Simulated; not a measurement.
Predict the output of the script below (unnamed code through its Python package).

The script, `bfh3p_dimer.py`:
```python
"""Binding of a BFH3P dimer at a trial geometry."""

import dft as az

FIRST = [
    ("F", (1.9333, -0.7225, -0.5949)),
    ("B", (0.8261, -0.0491, 0.0424)),
    ("P", (-0.9772, -0.383, -0.5539)),
    ("H", (1.0253, 0.706, 0.9286)),
    ("H", (-1.32, 1.0274, -0.6141)),
    ("H", (-1.4875, -0.5788, 0.792)),
]
SECOND = [
    ("F", (0.0198, -3.1157, -2.4699)),
    ("B", (1.4615, -3.0425, -2.5101)),
    ("P", (2.3375, -2.0528, -3.9144)),
    ("H", (2.1037, -3.5888, -1.6828)),
    ("H", (3.2789, -3.1193, -4.2091)),
    ("H", (3.2229, -1.3533, -2.9995)),
]

def energy(atoms, ghosts=()):
    molecule = az.Crystal.molecule()
    for symbol, xyz in atoms:
        molecule = molecule.atom(symbol, xyz)
    calc = (
        molecule.calculation()
        .basis(gaussian="def2-SVPD")
        .functional("pbe")
    )
    deck = calc.input()
    if ghosts:
        deck = deck.set(az.key.basis.gaussian.ghost_atoms, [{"symbol": s, "position_ang": list(xyz)} for s, xyz in ghosts])
    return az.Session.from_dict(deck).plan().execute().report["free_energy_ev"]

# monomers in their own basis and in the basis of the dimer
both = energy(FIRST + SECOND)
alone = energy(FIRST) + energy(SECOND)
ghosted = energy(FIRST, SECOND) + energy(SECOND, FIRST)
print(f"dimer {both:.6f} eV")
print(f"interaction, uncorrected   {96.485332 * (both - alone):8.3f} kJ/mol")
print(f"interaction, counterpoise  {96.485332 * (both - ghosted):8.3f} kJ/mol")
print(f"basis-set superposition    {96.485332 * (alone - ghosted):8.3f} kJ/mol")
```

```console
$ python bfh3p_dimer.py
dimer -25435.887241 eV
interaction, uncorrected     -6.885 kJ/mol
interaction, counterpoise    -2.705 kJ/mol
basis-set superposition       4.180 kJ/mol
```

Uncorrected it is -6.885 kJ/mol, with the counterpoise correction -2.705 kJ/mol; the difference, 4.18 kJ/mol, is the superposition error.

Notes:
- Total energies depend on the basis set; only differences at equal settings carry meaning.
- The dimer is a generated trial pose of unrelaxed monomers, not a minimum, so the figure is no binding energy, and the basis set is small.
- This level lacks the dispersion part of the attraction (electrostatics and induction are there), which can decide the sign where the interaction is weak.
- Wall time of the script: 22 s on 1 thread of Arm Neoverse V1, with other jobs on the host, peak memory 0.28 GiB.
